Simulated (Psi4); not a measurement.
# U-wB97X/6-311+G(d,p) run of AlClOF (SMILES [O][Al]([F])[Cl])

Aim: the vertical ionisation energy of AlClOF at U-wB97X/6-311+G**, from 2 runs. 

The results are computed with Psi4 1.11.

2 further runs of the same task are left out: 2 set aside as unsound or not needed.

**1. The structure to begin with**

AlClOF: 4 atoms, total charge 0, spin state doublet. SMILES: `[O][Al]([F])[Cl]`. Geometry: relaxed at PBE0-D4/def2-TZVP.

Bond lengths: O1–Al2 1.724 Å, Al2–F3 1.632 Å, Al2–Cl4 2.063 Å. Angles: O1–Al2–F3 118.6°, O1–Al2–Cl4 118.4°, F3–Al2–Cl4 122.9°.

**2. Energy and gradient at U-wB97X/6-311+G(d,p)**

Contents of job.in:

```
memory 1.6 GB

molecule geom {
  0 2
  O      1.87706496     1.11815095     2.44681739
  Al     0.11697405    -0.17990193     0.03155843
  F      0.52553284    -3.15811030    -0.65932544
  Cl    -2.41450307     2.10591079    -1.85741181
  units au
  symmetry c1
  no_reorient
  no_com
}

set {
  basis 6-311+G**
  reference uks
  puream true
  e_convergence 1e-09
  d_convergence 1e-08
  scf_type pk
  dft_radial_points 99
  dft_spherical_points 590
  maxiter 200
}

E, wfn = gradient("wb97x", return_wfn=True)
oeprop(wfn, "WIBERG_LOWDIN_INDICES", "DIPOLE", "QUADRUPOLE", title="WB97X")
print_variables()
```

Started as:

```console
$ psi4 -n 1 job.in job.out
```

job.out:

```text
Psi4 1.11 release

gradient() will perform analytic gradient computation.

   => Loading Basis Set <=

    Name: 6-311+G**
    Role: ORBITAL
    Keyword: BASIS

         ---------------------------------------------------------
                                   SCF
                              UKS Reference
                        1 Threads,   1525 MiB Core
         ---------------------------------------------------------

  ==> Geometry <==

    Molecular point group: c1
    Full point group: C1

    Geometry (in Bohr), charge = 0, multiplicity = 2:

       Center              X                  Y                   Z               Mass
    ------------   -----------------  -----------------  -----------------  -----------------
         O            1.877064960000     1.118150950000     2.446817390000    15.994914619570
         AL           0.116974050000    -0.179901930000     0.031558430000    26.981538530000
         F            0.525532840000    -3.158110300000    -0.659325440000    18.998403162730
         CL          -2.414503070000     2.105910790000    -1.857411810000    34.968852682000

  Running in c1 symmetry.

  Rotational constants: A =      0.23162  B =      0.10099  C =      0.07033 [cm^-1]
  Rotational constants: A =   6943.66362  B =   3027.70367  C =   2108.51491 [MHz]
  Nuclear repulsion =  186.705653578560344

  Charge       = 0
  Multiplicity = 2
  Electrons    = 47
  Nalpha       = 24
  Nbeta        = 23

  ==> Algorithm <==

  SCF Algorithm Type is PK.
  DIIS enabled.
  MOM disabled.
  Fractional occupation disabled.
  Guess Type is SAD.
  Energy threshold   = 1.00e-09
  Density threshold  = 1.00e-08
  Integral threshold = 1.00e-12

  ==> Primary Basis <==

  Basis Set: 6-311+G**
    Blend: 6-311+G**
    Number of shells: 48
    Number of basis functions: 104
    Number of Cartesian functions: 108
    Spherical Harmonics?: true
    Max angular momentum: 2

  ==> DFT Potential <==

   => LibXC <=

    Version 7.1.2

   => Composite Functional: WB97X <=

    wB97X Hyb-GGA Exchange-Correlation Functional

    Deriv               =              1
    GGA                 =           TRUE
    Meta                =          FALSE

    Exchange Hybrid     =           TRUE
    MP2 Hybrid          =          FALSE

   => Exchange-Correlation Functionals <=

    1.0000   wB97X range-separated functional

   => Exact (HF) Exchange <=

    0.8423            HF,LR [omega = 0.3000]
    0.1577               HF

   => LibXC Density Thresholds  <==

    XC_HYB_GGA_XC_WB97X:  1.00E-14

   => Molecular Quadrature <=

    Radial Scheme          =       TREUTLER
    Pruning Scheme         =           NONE
    Nuclear Scheme         =       TREUTLER

    Blocking Scheme        =         OCTREE
    BS radius alpha        =              1
    Pruning alpha          =              1
    Radial Points          =             99
    Spherical Points       =            590
    Total Points           =         226731
    Total Blocks           =           1741
    Max Points             =            256
    Max Functions          =             94
    Weights Tolerance      =       1.00E-15

  ==> Integral Setup <==

  Using in-core PK algorithm.
   Calculation information:
      Number of atoms:                   4
      Number of AO shells:              48
      Number of primitives:             89
      Number of atomic orbitals:       108
      Number of basis functions:       104

      Integral cutoff                 1.00e-12
      Number of threads:                 1

  Performing in-core PK
  Using 44725590 doubles for integral storage.
  We computed 535782 shell quartets total.
  Whereas there are 692076 unique shell quartets.

  Computing range-separated integrals for PK
  We computed 535782 wK shell quartets total.
  Whereas there are 692076 wK unique shell quartets.

  ==> DiskJK: Disk-Based J/K Matrices <==

    J tasked:                  Yes
    K tasked:                  Yes
    wK tasked:                 Yes
    Omega:               3.000E-01
    Memory [MiB]:              892
    Schwarz Cutoff:          1E-12

  Cached 50.0% of DFT collocation blocks in 0.234 [GiB].

  Minimum eigenvalue in the overlap matrix is 1.1921706613E-03.
  Reciprocal condition number of the overlap matrix is 1.8995352430E-04.
    Using symmetric orthogonalization.

  ==> Pre-Iterations <==

  SCF Guess: Superposition of Atomic Densities via on-the-fly atomic UHF (no occupation information).

   -------------------------
    Irrep   Nso     Nmo
   -------------------------
     A        104     104
   -------------------------
    Total     104     104
   -------------------------

  ==> Iterations <==

                        Total Energy        Delta E     RMS |[F,P]|

   @UKS iter SAD:  -876.72305127154584   -8.76723e+02   0.00000e+00
   @UKS iter   1:  -877.24310154689272   -5.20050e-01   1.00759e-02 ADIIS/DIIS
   @UKS iter   2:  -874.59202700558012    2.65107e+00   2.26137e-02 ADIIS/DIIS
   @UKS iter   3:  -877.73522166853263   -3.14319e+00   3.55336e-03 ADIIS/DIIS
   @UKS iter   4:  -877.77146101399455   -3.62393e-02   2.83707e-03 ADIIS/DIIS
   @UKS iter   5:  -877.80242686763233   -3.09659e-02   1.33843e-03 ADIIS/DIIS
   @UKS iter   6:  -877.81919486058405   -1.67680e-02   3.47468e-04 ADIIS/DIIS
   @UKS iter   7:  -877.82151460521413   -2.31974e-03   1.12958e-04 ADIIS/DIIS
   @UKS iter   8:  -877.82171872417439   -2.04119e-04   4.15186e-05 DIIS
   @UKS iter   9:  -877.82180114338325   -8.24192e-05   2.42936e-05 DIIS
   @UKS iter  10:  -877.82183609669528   -3.49533e-05   2.13592e-05 DIIS
   @UKS iter  11:  -877.82186405382276   -2.79571e-05   1.48634e-05 DIIS
   @UKS iter  12:  -877.82189294659418   -2.88928e-05   6.95549e-06 DIIS
   @UKS iter  13:  -877.82189713769048   -4.19110e-06   1.99486e-06 DIIS
   @UKS iter  14:  -877.82189724579257   -1.08102e-07   4.91873e-07 DIIS
   @UKS iter  15:  -877.82189725226306   -6.47049e-09   1.53677e-07 DIIS
   @UKS iter  16:  -877.82189725278920   -5.26143e-10   4.59837e-08 DIIS
   @UKS iter  17:  -877.82189725282251   -3.33102e-11   1.69016e-08 DIIS
   @UKS iter  18:  -877.82189725282547   -2.95586e-12   6.31418e-09 DIIS
  Energy and wave function converged.

  ==> Post-Iterations <==

   Electrons on quadrature grid:
      Nalpha   =   23.9999996599 ; deviation = -3.401e-07
      Nbeta    =   22.9999997498 ; deviation = -2.502e-07
      Ntotal   =   46.9999994097 ; deviation = -5.903e-07

   @Spin Contamination Metric:   3.644838305E-03
   @S^2 Expected:                7.500000000E-01
   @S^2 Observed:                7.536448383E-01
   @S   Expected:                5.000000000E-01
   @S   Observed:                5.000000000E-01

    Orbital Energies [Eh]
    ---------------------

    Alpha Occupied:

       1A   -101.536976     2A    -56.119310     3A    -24.737056
       4A    -19.267764     5A     -9.572638     6A     -7.332756
       7A     -7.327954     8A     -7.327599     9A     -4.320984
      10A     -2.874183    11A     -2.870198    12A     -2.868797
      13A     -1.309762    14A     -1.125457    15A     -0.973199
      16A     -0.616274    17A     -0.571215    18A     -0.560118
      19A     -0.555114    20A     -0.534256    21A     -0.508380
      22A     -0.490962    23A     -0.466224    24A     -0.462804

    Alpha Virtual:

      25A      0.008698    26A      0.041844    27A      0.071529
      28A      0.073383    29A      0.085506    30A      0.104082
      31A      0.136692    32A      0.145428    33A      0.149751
      34A      0.165834    35A      0.186569    36A      0.202451
      37A      0.256446    38A      0.264827    39A      0.273728
      40A      0.293006    41A      0.303231    42A      0.310799
      43A      0.351332    44A      0.353281    45A      0.382693
      46A      0.384064    47A      0.462913    48A      0.480469
      49A      0.519386    50A      0.522817    51A      0.559645
      52A      0.561902    53A      0.610441    54A      0.714609
      55A      0.812327    56A      0.820702    57A      0.842336
      58A      0.877223    59A      0.916452    60A      0.952972
      61A      0.964830    62A      1.025018    63A      1.051762
      64A      1.074136    65A      1.139958    66A      1.164622
      67A      1.214851    68A      1.393923    69A      1.421544
      70A      1.447289    71A      1.493487    72A      1.668712
      73A      2.069231    74A      2.364032    75A      2.380697
      76A      2.476866    77A      2.830686    78A      2.843131
      79A      2.922873    80A      2.946934    81A      3.269399
      82A      3.878579    83A      3.882827    84A      3.925929
      85A      3.955437    86A      4.159444    87A      4.503430
      88A      5.025381    89A      5.043398    90A      5.098261
      91A      6.415510    92A      6.456621    93A      6.463490
      94A      8.016123    95A      8.252595    96A      8.396406
      97A      9.757014    98A     25.914998    99A     25.955165
     100A     26.278288   101A     49.821126   102A     66.814185
     103A    120.271298   104A    215.577845

    Beta Occupied:

       1A   -101.536872     2A    -56.119463     3A    -24.736884
       4A    -19.250461     5A     -9.572547     6A     -7.332623
       7A     -7.327899     8A     -7.327334     9A     -4.321164
      10A     -2.874397    11A     -2.870269    12A     -2.869102
      13A     -1.309231    14A     -1.046852    15A     -0.971996
      16A     -0.613990    17A     -0.560662    18A     -0.559788
      19A     -0.539956    20A     -0.490490    21A     -0.475041
      22A     -0.463124    23A     -0.453031

    Beta Virtual:

      24A     -0.105236    25A      0.010836    26A      0.043606
      27A      0.071938    28A      0.075565    29A      0.085586
      30A      0.105402    31A      0.136925    32A      0.147235
      33A      0.149474    34A      0.167377    35A      0.196698
      36A      0.202278    37A      0.255802    38A      0.266815
      39A      0.275759    40A      0.303180    41A      0.304402
      42A      0.312060    43A      0.353193    44A      0.355995
      45A      0.382591    46A      0.385741    47A      0.463237
      48A      0.479321    49A      0.519635    50A      0.522776
      51A      0.560055    52A      0.561793    53A      0.610442
      54A      0.715918    55A      0.817460    56A      0.820341
      57A      0.841616    58A      0.877543    59A      0.918779
      60A      0.953934    61A      0.966561    62A      1.030848
      63A      1.052130    64A      1.089260    65A      1.151138
      66A      1.184798    67A      1.240533    68A      1.395229
      69A      1.421825    70A      1.452065    71A      1.494234
      72A      1.691020    73A      2.070055    74A      2.364258
      75A      2.381737    76A      2.478475    77A      2.922253
      78A      2.940548    79A      2.968078    80A      3.010000
      81A      3.314072    82A      3.879087    83A      3.883347
      84A      3.926167    85A      3.956746    86A      4.160859
      87A      4.504184    88A      5.066589    89A      5.121059
      90A      5.139984    91A      6.415662    92A      6.456827
      93A      6.464337    94A      8.016094    95A      8.252676
      96A      8.396562    97A      9.757085    98A     25.914993
      99A     25.955192   100A     26.278310   101A     49.849455
     102A     66.814347   103A    120.271143   104A    215.577938

    Final Occupation by Irrep:
              A
    DOCC [    23 ]
    SOCC [     1 ]
    NA   [    24 ]
    NB   [    23 ]

  @UKS Final Energy:  -877.82189725282547

   => Energetics <=

    Nuclear Repulsion Energy =            186.7056535785603444
    One-Electron Energy =               -1587.4740108080086429
    Two-Electron Energy =                 572.4766570751032759
    DFT Exchange-Correlation Energy =     -49.5301970984803432
    Empirical Dispersion Energy =           0.0000000000000000
    VV10 Nonlocal Energy =                  0.0000000000000000
    Total Energy =                       -877.8218972528254653

  UHF NO Occupations:
  HONO-2 :   22  A 1.9993930
  HONO-1 :   23  A 1.9993046
  HONO-0 :   24  A 1.0000000
  LUNO+0 :   25  A 0.0006954
  LUNO+1 :   26  A 0.0006070
  LUNO+2 :   27  A 0.0004114
  LUNO+3 :   28  A 0.0001048

Computation Completed

Properties will be evaluated at   0.000000,   0.000000,   0.000000 [a0]

Properties computed using the SCF density matrix

 Multipole Moments:

 ------------------------------------------------------------------------------------
     Multipole            Electronic (a.u.)      Nuclear  (a.u.)        Total (a.u.)
 ------------------------------------------------------------------------------------

 L = 1.  Multiply by 2.5417464519 to convert [e a0] to [Debye]
 Dipole X            :         19.6411526          -19.7795743           -0.1384217
 Dipole Y            :        -13.9518392           13.9839732            0.0321341
 Dipole Z            :         17.3863875          -17.5251310           -0.1387435
 Magnitude           :                                                    0.1986024

 ------------------------------------------------------------------------------------

	total time  =         31 seconds =       0.52 minutes

         ------------------------------------------------------------
                                   SCF GRAD
         ------------------------------------------------------------

  ==> Geometry <==

    Molecular point group: c1
    Full point group: C1

    Geometry (in Bohr), charge = 0, multiplicity = 2:

       Center              X                  Y                   Z               Mass
    ------------   -----------------  -----------------  -----------------  -----------------
         O            1.877064960000     1.118150950000     2.446817390000    15.994914619570
         AL           0.116974050000    -0.179901930000     0.031558430000    26.981538530000
         F            0.525532840000    -3.158110300000    -0.659325440000    18.998403162730
         CL          -2.414503070000     2.105910790000    -1.857411810000    34.968852682000

  Nuclear repulsion =  186.705653578560344

  ==> Basis Set <==

  Basis Set: 6-311+G**
    Blend: 6-311+G**
    Number of shells: 48
    Number of basis functions: 104
    Number of Cartesian functions: 108
    Spherical Harmonics?: true
    Max angular momentum: 2

  ==> DirectJKGrad: Integral-Direct SCF Gradients <==

    Gradient:                    1
    J tasked:                  Yes
    K tasked:                  Yes
    wK tasked:                 Yes
    Omega:               3.000E-01
    Integrals threads:           1
    Schwarz Cutoff:          1E-12

  ==> DFT Potential <==

   => LibXC <=

    Version 7.1.2

   => Composite Functional: WB97X <=

    wB97X Hyb-GGA Exchange-Correlation Functional

    Deriv               =              1
    GGA                 =           TRUE
    Meta                =          FALSE

    Exchange Hybrid     =           TRUE
    MP2 Hybrid          =          FALSE

   => Exchange-Correlation Functionals <=

    1.0000   wB97X range-separated functional

   => Exact (HF) Exchange <=

    0.8423            HF,LR [omega = 0.3000]
    0.1577               HF

   => LibXC Density Thresholds  <==

    XC_HYB_GGA_XC_WB97X:  1.00E-14

   => Molecular Quadrature <=

    Radial Scheme          =       TREUTLER
    Pruning Scheme         =           NONE
    Nuclear Scheme         =       TREUTLER

    Blocking Scheme        =         OCTREE
    BS radius alpha        =              1
    Pruning alpha          =              1
    Radial Points          =             99
    Spherical Points       =            590
    Total Points           =         226731
    Total Blocks           =           1741
    Max Points             =            256
    Max Functions          =             94
    Weights Tolerance      =       1.00E-15

  -Total Gradient:
     Atom            X                  Y                   Z
    ------   -----------------  -----------------  -----------------
       1       -0.004120727428    -0.003369699474    -0.005780607941
       2        0.006268904394    -0.012894268569     0.001916808722
       3       -0.002195605581     0.016529539532     0.003913231020
       4       -0.000123393006     0.000040953850    -0.000118783645

	total time  =          9 seconds =       0.15 minutes

Properties will be evaluated at   0.000000,   0.000000,   0.000000 [a0]

Properties computed using the WB97X density matrix

 Multipole Moments:

 ------------------------------------------------------------------------------------
     Multipole            Electronic (a.u.)      Nuclear  (a.u.)        Total (a.u.)
 ------------------------------------------------------------------------------------

 L = 1.  Multiply by 2.5417464519 to convert [e a0] to [Debye]
 Dipole X            :         19.6411526          -19.7795743           -0.1384217
 Dipole Y            :        -13.9518392           13.9839732            0.0321341
 Dipole Z            :         17.3863875          -17.5251310           -0.1387435
 Magnitude           :                                                    0.1986024

 L = 2.  Multiply by 1.3450342976 to convert [e a0^2] to [Debye ang]
 Quadrupole XX       :       -156.0116122          129.9575502          -26.0540621
 Quadrupole XY       :         85.4810919          -84.8604276            0.6206643
 Quadrupole XZ       :       -112.8867701          109.9125475           -2.9742227
 Quadrupole YY       :       -204.6670314          175.5784039          -29.0886275
 Quadrupole YZ       :         24.3360933          -25.9427555           -1.6066623
 Quadrupole ZZ       :       -137.4306470          110.4702969          -26.9603500
 Traceless XX        :         10.0248180           -8.7112002            1.3136178
 Traceless YY        :        -38.6306012           36.9096536           -1.7209476
 Traceless ZZ        :         28.6057832          -28.1984534            0.4073299

 ------------------------------------------------------------------------------------

  Wiberg Bond Indices using Orthogonal Lowdin Orbitals:

  Total Bond Index:
  Irrep: 1 Size: 4 x 4

                 1                   2                   3                   4

    1     0.00000000000000     1.24506865449366     0.07237339693798     0.09988502528920
    2     1.24506865449366     0.00000000000000     1.19431789217833     1.42461277476162
    3     0.07237339693798     1.19431789217833     0.00000000000000     0.06866696184241
    4     0.09988502528920     1.42461277476162     0.06866696184241     0.00000000000000

  Alpha Contribution:
  Irrep: 1 Size: 4 x 4

                 1                   2                   3                   4

    1     0.00000000000000     0.64448739928900     0.03547815954328     0.04634446093932
    2     0.64448739928900     0.00000000000000     0.59396460090984     0.70671942082481
    3     0.03547815954328     0.59396460090984     0.00000000000000     0.03486504462796
    4     0.04634446093932     0.70671942082481     0.03486504462796     0.00000000000000

  Beta Contribution:
  Irrep: 1 Size: 4 x 4

                 1                   2                   3                   4

    1     0.00000000000000     0.60058125520466     0.03689523739470     0.05354056434988
    2     0.60058125520466     0.00000000000000     0.60035329126850     0.71789335393681
    3     0.03689523739470     0.60035329126850     0.00000000000000     0.03380191721445
    4     0.05354056434988     0.71789335393681     0.03380191721445     0.00000000000000

  Atomic Valences:

 #  #
 Irrep: 1
      1:    1.417327076720834
      2:    3.863999321433614
      3:    1.335358250958720
      4:    1.593164761893232

  Variable Map:
  ----------------------------------------------------------------------------
  "CURRENT ENERGY"              =>    -877.821897252825
  "CURRENT REFERENCE ENERGY"    =>    -877.821897252825
  "DD SOLVATION ENERGY"         =>       0.000000000000
  "DFT FUNCTIONAL TOTAL ENERGY" =>    -877.821897252825
  "DFT TOTAL ENERGY"            =>    -877.821897252825
  "DFT VV10 ENERGY"             =>       0.000000000000
  "DFT XC ENERGY"               =>     -49.530197098480
  "GRID ELECTRONS ALPHA"        =>      23.999999659942
  "GRID ELECTRONS BETA"         =>      22.999999749799
  "GRID ELECTRONS TOTAL"        =>      46.999999409740
  "NUCLEAR REPULSION ENERGY"    =>     186.705653578560
  "ONE-ELECTRON ENERGY"         =>   -1587.474010808009
  "PCM POLARIZATION ENERGY"     =>       0.000000000000
  "PE ENERGY"                   =>       0.000000000000
  "SCF ITERATION ENERGY"        =>    -877.821897252825
  "SCF ITERATIONS"              =>      18.000000000000
  "SCF TOTAL ENERGY"            =>    -877.821897252825
  "TWO-ELECTRON ENERGY"         =>     572.476657075103
  "XC GRID RADIAL POINTS"       =>      99.000000000000
  "XC GRID SPHERICAL POINTS"    =>     590.000000000000
  "XC GRID TOTAL POINTS"        =>  226731.000000000000

  Array Variable Map:
  ----------------------------------------------------------------------------
  "CURRENT DIPOLE"              =>      -0.138421724402 ... -0.138743496498 1 by 3
  "CURRENT GRADIENT"            =>      -0.004120727428 ... -0.000118783645 4 by 3
  "DFT TOTAL GRADIENT"          =>      -0.004120727428 ... -0.000118783645 4 by 3
  "SCF DIPOLE"                  =>      -0.138421724402 ... -0.138743496498 1 by 3
  "SCF TOTAL ENERGIES"          =>    -876.723051271546 ... -877.821897252825 1 by 19
  "SCF TOTAL GRADIENT"          =>      -0.004120727428 ... -0.000118783645 4 by 3
  "WB97X DIPOLE"                =>      -0.138421724402 ... -0.138743496498 1 by 3
  "WB97X QUADRUPOLE"            =>     -26.054062099542 ... -26.960350033640 1 by 6

    Psi4 run time: 0:00:39.92
```

Wall time 41 s (1 thread of Intel Xeon Platinum 8375C at 2.90GHz (Ice Lake), shared host); peak memory 0.79 GiB.

[end of part 1 of 2]
